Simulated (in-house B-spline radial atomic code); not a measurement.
**Fr³⁺: excited configurations**

Wanted: excitation energies of Fr³⁺ as differences of total energies (ΔSCF).

Method: scalar-relativistic (spin-free one-electron X2C) B97-1, spin-polarised, spherical density, exact exchange averaged over the configuration, Fermi nucleus, basis-set limit. Code: in-house B-spline radial atomic code version 1.

### 1 The system

| Quantity | Value |
| --- | --- |
| element | francium (Z = 87) |
| charge | +3 |
| electrons | 84 |
| configuration | [Xe] 4f14 5d10 6s2 6p4 |
| Hamiltonian | scalar-relativistic (X2C) |
| nucleus | Fermi, rms radius 5.695 fm |

Outer shells as boxes (Hund's rule):

[Xe] 4f14 5d10 6s2 6p4
```
[Xe] core
4f [↑↓][↑↓][↑↓][↑↓][↑↓][↑↓][↑↓]
5d [↑↓][↑↓][↑↓][↑↓][↑↓]
6s [↑↓]
6p [↑↓][↑ ][↑ ]
```

Where spins are not typed, each open shell is filled with up spins first.

### 2 Reference run

Input settings:

```ini
Z = 87
electrons = 84.0
configuration = [Xe] 4f14 5d10 6s2 6p4
hamiltonian = x2c
method = b97_1
spin_polarised = True
nucleus = fermi
rms_radius = 5.6951
mass_number = 223
atomic_mass = 223.019734241
speed_of_light = 137.035999084
exact_exchange = averaged over the configuration
```

Started as:

```console
python run_scf.py task.json out
```

One command runs all members of the session, one after another, from task.json.

Main fields of the result record, rounded:

```text
{
  "status": "converged",
  "scf [iteration, energy, orbital gradient]": [
    [1, -24260.7523269, 1.13],
    [2, -24262.8338039, 0.0922],
    [3, -24263.03852, 0.0335],
    [4, -24263.0592237, 0.0146],
    [5, -24263.0612871, 0.00333],
    [6, -24263.0615995, 0.000637],
    [7, -24263.0616079, 5.49e-05],
    [8, -24263.061608, 1.25e-05],
    [9, -24263.061608, 6.36e-07]
  ],
  "energy [hartree]": {"total": -24263.061608, "kinetic": 28924.5102707, "nuclear": -61890.4103272, "coulomb": 9140.67628938, "exact_exchange": -90.5394373195, "xc": -347.298403582},
  "orbitals [hartree, bohr; first row names the columns]": [
    ["name", "occ", "eps", "<r>", "<r^2>", "<1/r>", "r_max"],
    ["1s up", 1.0, -3715.3242, 0.013895, 0.00027635, 126.64, 0.0079062],
    ["1s down", 1.0, -3715.3213, 0.013895, 0.00027635, 126.64, 0.0079062],
    ["2s up", 1.0, -681.7277, 0.061253, 0.0045151, 30.069, 0.052319],
    ["2s down", 1.0, -681.72642, 0.061253, 0.0045151, 30.069, 0.052319],
    ["2p up", 3.0, -580.29674, 0.056433, 0.0039169, 22.991, 0.043477],
    ["2p down", 3.0, -580.29425, 0.056433, 0.0039169, 22.991, 0.043477],
    ["3s up", 1.0, -169.59292, 0.15982, 0.029382, 10.692, 0.14847],
    ["3s down", 1.0, -169.59086, 0.15982, 0.029382, 10.692, 0.14847],
    ["3p up", 3.0, -140.76499, 0.16242, 0.030723, 8.8439, 0.14924],
    ["3p down", 3.0, -140.76237, 0.16242, 0.030723, 8.8439, 0.14924],
    ["3d up", 5.0, -111.87263, 0.14836, 0.025753, 8.0765, 0.12201],
    ["3d down", 5.0, -111.87088, 0.14836, 0.025753, 8.0765, 0.12201],
    ["4s up", 1.0, -42.126992, 0.35014, 0.13853, 4.4799, 0.33226],
    ["4s down", 1.0, -42.123539, 0.35014, 0.13853, 4.4798, 0.33227],
    ["4p up", 3.0, -32.595705, 0.37366, 0.15876, 3.8145, 0.35129],
    ["4p down", 3.0, -32.591793, 0.37366, 0.15876, 3.8144, 0.3513],
    ["4d up", 5.0, -21.776476, 0.39131, 0.17652, 3.3919, 0.35667],
    ["4d down", 5.0, -21.773312, 0.39129, 0.17649, 3.3921, 0.35667],
    ["5s up", 1.0, -9.3762025, 0.75164, 0.6319, 1.9009, 0.70571],
    ["5s down", 1.0, -9.3669639, 0.75191, 0.6323, 1.8999, 0.7059],
    ["5p up", 3.0, -6.5166017, 0.84545, 0.80321, 1.6042, 0.7811],
    ["5p down", 3.0, -6.5084111, 0.8455, 0.80303, 1.6034, 0.78154],
    ["4f up", 7.0, -10.237599, 0.39716, 0.18628, 3.0185, 0.31434],
    ["4f down", 7.0, -10.234527, 0.39712, 0.18624, 3.0187, 0.31433],
    ["5d up", 5.0, -3.2295245, 1.0324, 1.2157, 1.2751, 0.90756],
    ["5d down", 5.0, -3.2178754, 1.027, 1.2013, 1.2805, 0.90715],
    ["6s up", 1.0, -2.1007702, 1.7193, 3.2932, 0.76615, 1.5736],
    ["6s down", 1.0, -2.0158176, 1.7137, 3.2812, 0.77309, 1.5599],
    ["6p up", 3.0, -1.4265317, 2.058, 4.7278, 0.62169, 1.864],
    ["6p down", 1.0, -1.3629926, 2.088, 4.8821, 0.61445, 1.8644]
  ],
  "sum_r [bohr^k]": {"-1": 744.8272, "1": 44.25019, "2": 49.94405}
}
```

Run time: 0.72 s. Hardware: 1 thread, shared host.

### 3 [Xe] 4f14 5d10 6s1 6p4 7d1

The settings differ from step 2 so:

```diff
@@ -2,3 +2,3 @@
 electrons = 84.0
-configuration = [Xe] 4f14 5d10 6s2 6p4
+configuration = [Xe] 4f14 5d10 6s1 6p4 7d1
 hamiltonian = x2c
```

Result record:

```text
{
  "status": "converged",
  "iterations": 10,
  "energy [hartree]": {"total": -24261.37573, "kinetic": 28922.0107469, "nuclear": -61859.919693, "coulomb": 9114.01074376, "exact_exchange": -90.4562574402, "xc": -347.021270172},
  "orbitals [hartree, bohr; first row names the columns]": [
    ["name", "occ", "eps", "<r>"],
    ["1s up", 1.0, -3715.6619, 0.013895],
    ["1s down", 1.0, -3715.6547, 0.013895],
    ["2s up", 1.0, -682.05693, 0.061253],
    ["2s down", 1.0, -682.05293, 0.061253],
    ["2p up", 3.0, -580.62591, 0.056433],
    ["2p down", 3.0, -580.62161, 0.056433],
    ["3s up", 1.0, -169.92103, 0.15982],
    ["3s down", 1.0, -169.91587, 0.15982],
    ["3p up", 3.0, -141.09306, 0.16242],
    ["3p down", 3.0, -141.08837, 0.16242],
    ["3d up", 5.0, -112.2004, 0.14836],
    ["3d down", 5.0, -112.19703, 0.14836],
    ["4s up", 1.0, -42.454356, 0.35014],
    ["4s down", 1.0, -42.446041, 0.35015],
    ["4p up", 3.0, -32.92285, 0.37366],
    ["4p down", 3.0, -32.915504, 0.37364],
    ["4d up", 5.0, -22.103322, 0.3913],
    ["4d down", 5.0, -22.096937, 0.39125],
    ["5s up", 1.0, -9.6993443, 0.75134],
    ["5s down", 1.0, -9.6788137, 0.75188],
    ["5p up", 3.0, -6.8374808, 0.84483],
    ["5p down", 3.0, -6.8204782, 0.84379],
    ["4f up", 7.0, -10.564148, 0.39712],
    ["4f down", 7.0, -10.55804, 0.39704],
    ["5d up", 5.0, -3.5445411, 1.0288],
    ["5d down", 5.0, -3.5170642, 1.0196],
    ["6s up", 1.0, -2.3758395, 1.6854],
    ["6p up", 3.0, -1.666414, 1.9838],
    ["6p down", 1.0, -1.5524419, 2.0291],
    ["7d up", 1.0, -0.44699164, 5.6821]
  ],
  "sum_r [bohr^k]": {"-1": 744.4717, "1": 47.83968, "2": 80.6409},
  "energy_minus_base [hartree]": 1.68587796
}
```

Run time: 0.66 s. Hardware: 1 thread, shared host.

energy_minus_base is the energy less that of the reference run.

### 4 [Xe] 4f13 5d10 6s2 6p4 7p1

The settings differ from step 3 so:

```diff
@@ -2,3 +2,3 @@
 electrons = 84.0
-configuration = [Xe] 4f14 5d10 6s1 6p4 7d1
+configuration = [Xe] 4f13 5d10 6s2 6p4 7p1
 hamiltonian = x2c
```

Result record:

```text
{
  "status": "converged",
  "iterations": 14,
  "energy [hartree]": {"total": -24253.1044487, "kinetic": 28916.9316655, "nuclear": -61792.7943316, "coulomb": 9058.55125398, "exact_exchange": -89.8889873571, "xc": -345.904049168},
  "orbitals [hartree, bohr; first row names the columns]": [
    ["name", "occ", "eps", "<r>"],
    ["1s up", 1.0, -3716.4679, 0.013895],
    ["1s down", 1.0, -3716.4642, 0.013895],
    ["2s up", 1.0, -682.94731, 0.061256],
    ["2s down", 1.0, -682.94327, 0.061256],
    ["2p up", 3.0, -581.50882, 0.056437],
    ["2p down", 3.0, -581.50357, 0.056437],
    ["3s up", 1.0, -170.92273, 0.15983],
    ["3s down", 1.0, -170.87567, 0.15981],
    ["3p up", 3.0, -142.09337, 0.16243],
    ["3p down", 3.0, -142.04207, 0.1624],
    ["3d up", 5.0, -113.19347, 0.14838],
    ["3d down", 5.0, -113.14837, 0.14833],
    ["4s up", 1.0, -43.301249, 0.34923],
    ["4s down", 1.0, -43.227156, 0.34929],
    ["4p up", 3.0, -33.732685, 0.37229],
    ["4p down", 3.0, -33.659038, 0.37238],
    ["4d up", 5.0, -22.887139, 0.38896],
    ["4d down", 5.0, -22.807986, 0.38914],
    ["5s up", 1.0, -10.053148, 0.74221],
    ["5s down", 1.0, -10.023265, 0.74313],
    ["5p up", 3.0, -7.1233526, 0.83113],
    ["5p down", 3.0, -7.0994539, 0.83195],
    ["4f up", 7.0, -11.360586, 0.39175],
    ["4f down", 6.0, -11.292372, 0.39215],
    ["5d up", 5.0, -3.7353454, 0.99974],
    ["5d down", 5.0, -3.7127747, 0.99609],
    ["6s up", 1.0, -2.3940173, 1.6504],
    ["6s down", 1.0, -2.2966985, 1.6482],
    ["6p up", 3.0, -1.6571109, 1.9472],
    ["6p down", 1.0, -1.5843077, 1.9719],
    ["7p up", 1.0, -0.63917267, 4.2529]
  ],
  "sum_r [bohr^k]": {"-1": 743.709, "1": 47.00339, "2": 66.06778},
  "energy_minus_base [hartree]": 9.9571593
}
```

Run time: 0.91 s. Hardware: 1 thread, shared host.

### 5 Run with [Xe] 4f13 5d10 6s2 6p4 6d1

The settings differ from step 4 so:

```diff
@@ -2,3 +2,3 @@
 electrons = 84.0
-configuration = [Xe] 4f13 5d10 6s2 6p4 7p1
+configuration = [Xe] 4f13 5d10 6s2 6p4 6d1
 hamiltonian = x2c
```

Result record:

```text
{
  "status": "converged",
  "iterations": 10,
  "energy [hartree]": {"total": -24253.3441336, "kinetic": 28917.0348594, "nuclear": -61802.2321551, "coulomb": 9067.79325658, "exact_exchange": -89.9097163221, "xc": -346.030378192},
  "orbitals [hartree, bohr; first row names the columns]": [
    ["name", "occ", "eps", "<r>"],
    ["1s up", 1.0, -3716.3576, 0.013895],
    ["1s down", 1.0, -3716.3545, 0.013895],
    ["2s up", 1.0, -682.83418, 0.061256],
    ["2s down", 1.0, -682.8295, 0.061256],
    ["2p up", 3.0, -581.39569, 0.056437],
    ["2p down", 3.0, -581.39006, 0.056437],
    ["3s up", 1.0, -170.80988, 0.15983],
    ["3s down", 1.0, -170.76279, 0.15981],
    ["3p up", 3.0, -141.98052, 0.16243],
    ["3p down", 3.0, -141.92922, 0.1624],
    ["3d up", 5.0, -113.08063, 0.14838],
    ["3d down", 5.0, -113.03508, 0.14833],
    ["4s up", 1.0, -43.189358, 0.34923],
    ["4s down", 1.0, -43.115071, 0.34929],
    ["4p up", 3.0, -33.620861, 0.37229],
    ["4p down", 3.0, -33.547074, 0.37239],
    ["4d up", 5.0, -22.775699, 0.38897],
    ["4d down", 5.0, -22.696004, 0.38914],
    ["5s up", 1.0, -9.9439448, 0.74228],
    ["5s down", 1.0, -9.9124894, 0.74323],
    ["5p up", 3.0, -7.0147371, 0.83112],
    ["5p down", 3.0, -6.9894467, 0.83212],
    ["4f up", 7.0, -11.249083, 0.39177],
    ["4f down", 6.0, -11.180446, 0.39216],
    ["5d up", 5.0, -3.6271139, 0.99992],
    ["5d down", 5.0, -3.6040671, 0.99649],
    ["6s up", 1.0, -2.2946536, 1.6652],
    ["6s down", 1.0, -2.192669, 1.6553],
    ["6p up", 3.0, -1.5753433, 1.9762],
    ["6p down", 1.0, -1.4885888, 1.9998],
    ["6d up", 1.0, -0.82993189, 2.732]
  ],
  "sum_r [bohr^k]": {"-1": 743.8173, "1": 45.62328, "2": 55.15857},
  "energy_minus_base [hartree]": 9.71747437
}
```

It took 0.63 s on 1 thread, shared host.

### 6 Configuration [Kr] 4d10 4f14 5s2 5p5 5d10 6s2 6p4 7p1

The settings differ from step 5 so:

```diff
@@ -2,3 +2,3 @@
 electrons = 84.0
-configuration = [Xe] 4f13 5d10 6s2 6p4 6d1
+configuration = [Kr] 4d10 4f14 5s2 5p5 5d10 6s2 6p4 7p1
 hamiltonian = x2c
```

Result record:

```text
{
  "status": "converged",
  "iterations": 10,
  "energy [hartree]": {"total": -24256.9936353, "kinetic": 28917.7218026, "nuclear": -61832.114962, "coulomb": 9094.12383347, "exact_exchange": -90.1380820894, "xc": -346.586227305},
  "orbitals [hartree, bohr; first row names the columns]": [
    ["name", "occ", "eps", "<r>"],
    ["1s up", 1.0, -3715.9963, 0.013895],
    ["1s down", 1.0, -3715.9828, 0.013895],
    ["2s up", 1.0, -682.3625, 0.061252],
    ["2s down", 1.0, -682.3551, 0.061252],
    ["2p up", 3.0, -580.93574, 0.056432],
    ["2p down", 3.0, -580.92306, 0.056432],
    ["3s up", 1.0, -170.21045, 0.15982],
    ["3s down", 1.0, -170.20023, 0.15982],
    ["3p up", 3.0, -141.38308, 0.16242],
    ["3p down", 3.0, -141.37033, 0.16242],
    ["3d up", 5.0, -112.49042, 0.14835],
    ["3d down", 5.0, -112.4812, 0.14835],
    ["4s up", 1.0, -42.73267, 0.35009],
    ["4s down", 1.0, -42.714464, 0.35009],
    ["4p up", 3.0, -33.199569, 0.37358],
    ["4p down", 3.0, -33.179338, 0.37364],
    ["4d up", 5.0, -22.378292, 0.39116],
    ["4d down", 5.0, -22.361283, 0.39098],
    ["4f up", 7.0, -10.83694, 0.39669],
    ["4f down", 7.0, -10.819875, 0.3963],
    ["5s up", 1.0, -9.9259543, 0.74794],
    ["5s down", 1.0, -9.8277849, 0.74827],
    ["5p up", 3.0, -7.0366918, 0.8382],
    ["5p down", 2.0, -6.9696071, 0.83888],
    ["5d up", 5.0, -3.6901245, 1.0102],
    ["5d down", 5.0, -3.6264771, 1.0095],
    ["6s up", 1.0, -2.3841212, 1.6572],
    ["6s down", 1.0, -2.2827369, 1.6576],
    ["6p up", 3.0, -1.6500937, 1.9556],
    ["6p down", 1.0, -1.574526, 1.9839],
    ["7p up", 1.0, -0.63741265, 4.2654]
  ],
  "sum_r [bohr^k]": {"-1": 744.1596, "1": 46.88787, "2": 66.25734},
  "energy_minus_base [hartree]": 6.06797269
}
```

Wall time 0.76 s (1 thread, shared host).

Radial density 4πr²n(r) and radial functions P(r) = rR(r):

| r (bohr) | 4πr²n | 5p down | 6p down | 7p up |
| --- | --- | --- | --- | --- |
| 0.00192 | 55.72 | 0.0153 | 0.0063 | 0.0029 |
| 0.00307 | 84.61 | 0.0302 | 0.0125 | 0.0057 |
| 0.00493 | 114.9 | 0.0598 | 0.0247 | 0.0113 |
| 0.00790 | 130.6 | 0.1146 | 0.0473 | 0.0216 |
| 0.0127 | 119.5 | 0.2059 | 0.0849 | 0.0388 |
| 0.0203 | 109.1 | 0.3206 | 0.1322 | 0.0604 |
| 0.0325 | 146.3 | 0.3775 | 0.1554 | 0.0710 |
| 0.0521 | 163.3 | 0.1914 | 0.0780 | 0.0356 |
| 0.0834 | 131.4 | -0.2946 | -0.1226 | -0.0561 |
| 0.134 | 158.2 | -0.4718 | -0.1915 | -0.0873 |
| 0.214 | 95.16 | 0.3267 | 0.1425 | 0.0658 |
| 0.343 | 109.1 | 0.6361 | 0.2383 | 0.1070 |
| 0.550 | 43.52 | -0.7364 | -0.3429 | -0.1592 |
| 0.882 | 26.00 | -1.2433 | -0.2145 | -0.0747 |
| 1.41 | 9.387 | -0.4219 | 0.6783 | 0.3097 |
| 2.26 | 2.931 | -0.0326 | 0.7249 | 0.0204 |
| 3.63 | 0.4723 | -0.0003 | 0.1979 | -0.5678 |
| 5.81 | 0.1283 | 0.0000 | 0.0077 | -0.3578 |
| 9.32 | 0.001279 | 0.0000 | 0.0001 | -0.0358 |
| 14.9 | 1.427e-07 | 0.0000 | 0.0000 | -0.0004 |

On the record's full grid the radial density has clear maxima near r = 0.0079, 0.041, 0.13, 0.34 bohr.

X-ray form factor of the spherical density:

| sinθ/λ (1/Å) | f (electrons) |
| --- | --- |
| 0 | 84.000 |
| 0.1 | 79.993 |
| 0.2 | 72.569 |
| 0.3 | 64.868 |
| 0.4 | 58.072 |
| 0.6 | 47.295 |
| 0.8 | 39.140 |
| 1 | 32.908 |
| 1.4 | 23.831 |
| 1.8 | 18.167 |
| 2.5 | 13.545 |
| 4 | 7.870 |
| 6 | 4.787 |

### 7 Configuration [Xe] 4f13 5d10 6s2 6p5

The settings differ from step 6 so:

```diff
@@ -2,3 +2,3 @@
 electrons = 84.0
-configuration = [Kr] 4d10 4f14 5s2 5p5 5d10 6s2 6p4 7p1
+configuration = [Xe] 4f13 5d10 6s2 6p5
 hamiltonian = x2c
```

Result record:

```text
{
  "status": "converged",
  "iterations": 9,
  "energy [hartree]": {"total": -24254.0045928, "kinetic": 28917.838605, "nuclear": -61811.7640222, "coulomb": 9076.00081708, "exact_exchange": -89.9629936031, "xc": -346.11699912},
  "orbitals [hartree, bohr; first row names the columns]": [
    ["name", "occ", "eps", "<r>"],
    ["1s up", 1.0, -3716.2484, 0.013895],
    ["1s down", 1.0, -3716.2468, 0.013895],
    ["2s up", 1.0, -682.73143, 0.061256],
    ["2s down", 1.0, -682.72838, 0.061256],
    ["2p up", 3.0, -581.29231, 0.056437],
    ["2p down", 3.0, -581.28892, 0.056437],
    ["3s up", 1.0, -170.7082, 0.15983],
    ["3s down", 1.0, -170.66269, 0.15981],
    ["3p up", 3.0, -141.8787, 0.16243],
    ["3p down", 3.0, -141.82935, 0.1624],
    ["3d up", 5.0, -112.97902, 0.14838],
    ["3d down", 5.0, -112.93526, 0.14833],
    ["4s up", 1.0, -43.087669, 0.34923],
    ["4s down", 1.0, -43.016152, 0.34929],
    ["4p up", 3.0, -33.519217, 0.37229],
    ["4p down", 3.0, -33.448463, 0.37239],
    ["4d up", 5.0, -22.674001, 0.38897],
    ["4d down", 5.0, -22.597205, 0.38916],
    ["5s up", 1.0, -9.8420789, 0.74242],
    ["5s down", 1.0, -9.818809, 0.74319],
    ["5p up", 3.0, -6.9137984, 0.83141],
    ["5p down", 3.0, -6.8959834, 0.8324],
    ["4f up", 7.0, -11.147616, 0.39177],
    ["4f down", 6.0, -11.081659, 0.3922],
    ["5d up", 5.0, -3.528287, 1.0008],
    ["5d down", 5.0, -3.513882, 0.99989],
    ["6s up", 1.0, -2.2033393, 1.6716],
    ["6s down", 1.0, -2.1577159, 1.6697],
    ["6p up", 3.0, -1.489938, 1.9964],
    ["6p down", 2.0, -1.4555799, 2.0093]
  ],
  "sum_r [bohr^k]": {"-1": 743.9265, "1": 45.01506, "2": 51.74449},
  "energy_minus_base [hartree]": 9.05701519
}
```

Run time: 0.56 s. Hardware: 1 thread, shared host.

### 8 Run with [Xe] 4f14 5d10 6s1 6p5

The settings differ from step 7 so:

```diff
@@ -2,3 +2,3 @@
 electrons = 84.0
-configuration = [Xe] 4f13 5d10 6s2 6p5
+configuration = [Xe] 4f14 5d10 6s1 6p5
 hamiltonian = x2c
```

Result record:

```text
{
  "status": "converged",
  "iterations": 10,
  "energy [hartree]": {"total": -24262.403903, "kinetic": 28923.1226256, "nuclear": -61883.1573513, "coulomb": 9135.36476336, "exact_exchange": -90.5096176767, "xc": -347.224322998},
  "orbitals [hartree, bohr; first row names the columns]": [
    ["name", "occ", "eps", "<r>"],
    ["1s up", 1.0, -3715.3945, 0.013895],
    ["1s down", 1.0, -3715.3892, 0.013895],
    ["2s up", 1.0, -681.79448, 0.061253],
    ["2s down", 1.0, -681.79155, 0.061253],
    ["2p up", 3.0, -580.3629, 0.056433],
    ["2p down", 3.0, -580.36028, 0.056433],
    ["3s up", 1.0, -169.66005, 0.15982],
    ["3s down", 1.0, -169.65629, 0.15982],
    ["3p up", 3.0, -140.83199, 0.16242],
    ["3p down", 3.0, -140.82897, 0.16242],
    ["3d up", 5.0, -111.93951, 0.14836],
    ["3d down", 5.0, -111.93739, 0.14836],
    ["4s up", 1.0, -42.194193, 0.35014],
    ["4s down", 1.0, -42.188233, 0.35015],
    ["4p up", 3.0, -32.662823, 0.37366],
    ["4p down", 3.0, -32.658025, 0.37365],
    ["4d up", 5.0, -21.843491, 0.39131],
    ["4d down", 5.0, -21.839302, 0.39127],
    ["5s up", 1.0, -9.4416533, 0.75156],
    ["5s down", 1.0, -9.427711, 0.75196],
    ["5p up", 3.0, -6.5813723, 0.84521],
    ["5p down", 3.0, -6.5705175, 0.84434],
    ["4f up", 7.0, -10.304532, 0.39714],
    ["4f down", 7.0, -10.300525, 0.39709],
    ["5d up", 5.0, -3.2916985, 1.0305],
    ["5d down", 5.0, -3.272635, 1.024],
    ["6s up", 1.0, -2.1424656, 1.7071],
    ["6p up", 3.0, -1.4560361, 2.0391],
    ["6p down", 2.0, -1.3790164, 2.0786]
  ],
  "sum_r [bohr^k]": {"-1": 744.7385, "1": 44.50806, "2": 51.07199},
  "energy_minus_base [hartree]": 0.657705006
}
```

It took 0.57 s on 1 thread, shared host.

### 9 Energies above the reference

| net move | configuration | 2|M_S|+1 | energy above the reference (eV) | largest <r> (bohr) |
| --- | --- | --- | --- | --- |
| 6s → 6p | [Xe] 4f14 5d10 6s1 6p5 | 3 | 17.897 | 2.08 |
| 6s → 7d | [Xe] 4f14 5d10 6s1 6p4 7d1 | 5 | 45.875 | 5.68 |
| 5p → 7p | [Kr] 4d10 4f14 5s2 5p5 5d10 6s2 6p4 7p1 | 5 | 165.12 | 4.27 |
| 4f → 6p | [Xe] 4f13 5d10 6s2 6p5 | 3 | 246.45 | 2.01 |
| 4f → 6d | [Xe] 4f13 5d10 6s2 6p4 6d1 | 5 | 264.43 | 2.73 |
| 4f → 7p | [Xe] 4f13 5d10 6s2 6p4 7p1 | 5 | 270.95 | 4.25 |

What this shows: At the bottom stands 6s → 6p (17.897 eV), at the top 4f → 7p (270.95 eV). 4 of them lie more than 60 % above minus the reference's highest level (37.089 eV), in the range where a state can decay by emitting an electron. Two partly filled shells share a symmetry and can mix in the average, which may lower the energy, for: 5p → 7p. The reference has 2|M_S|+1 = 3; 4 of the configurations differ from it in spin. These are spherical averages at the typed spins, not spectroscopic levels.
